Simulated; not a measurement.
What does this script print? It uses the program's Python interface.

`c2h3fote_ip.py`:
```python
'''Removing and adding an electron on C2H3FOTe at fixed geometry.'''

import dft as az


def single_point(molecule, charge=0, unpaired=0):
    calc = (
        molecule.calculation()
        .basis(gaussian='def2-SVPD')
        .functional('pbe0')
    )
    if charge:
        calc = calc.charge(charge)
    if unpaired:
        calc = calc.spin('collinear', total=unpaired)
    return calc.run().report['free_energy_ev']

GEOMETRY = '''
O    -1.19730    0.97050    0.74170
C    -0.04380    0.82310    0.70900
C     0.48910   -0.41730    0.08710
F     0.05450   -1.51920    0.71710
Te    0.08890   -0.49250   -2.01800
H     0.62530    1.57960    1.14460
H     1.65070   -0.42920    0.23790
H    -1.57540   -0.57210   -1.67510
'''

system = az.Crystal.molecule()
for line in GEOMETRY.strip().splitlines():
    symbol, *xyz = line.split()
    system = system.atom(symbol, [float(v) for v in xyz])

# delta-SCF style differences, no relaxation
parent = single_point(system, 0, 0)
cation = single_point(system, 1, 1)
print(f'E(N)   = {parent:.5f} eV')
print(f'E(N-1) = {cation:.5f} eV  (1 unpaired)')
print(f'vertical ionisation energy {cation - parent:.3f} eV')
anion = single_point(system, -1, 1)
print(f'E(N+1) = {anion:.5f} eV  (1 unpaired)')
print(f'vertical electron affinity {parent - anion:.3f} eV' + ('' if anion < parent else ' (unbound in this basis)'))
print(f'fundamental gap IP - EA = {cation + anion - 2 * parent:.3f} eV')
```

`python c2h3fote_ip.py` gives:
```text
E(N)   = -14166.63955 eV
E(N-1) = -14157.77414 eV  (1 unpaired)
vertical ionisation energy 8.865 eV
E(N+1) = -14166.78558 eV  (1 unpaired)
vertical electron affinity 0.146 eV
fundamental gap IP - EA = 8.719 eV
```

At this unrelaxed geometry removing an electron costs 8.87 eV and adding one releases 0.15 eV.

Reading the output:
- Total energies depend on the basis set; only differences at equal settings carry meaning.
- The geometry is a force-field or estimated start, not a minimum of this method, and the basis set is short of its limit. All parts are taken at fixed geometry, without zero-point energy. At an unrelaxed start these energies can be a whole eV from those at the minimum, and a small affinity can change sign.
- def2 sets replace the cores of elements past krypton by effective core potentials.
- Timing: 33 s on 1 thread of Arm Neoverse V2 (shared host), peak memory 0.5 GiB.
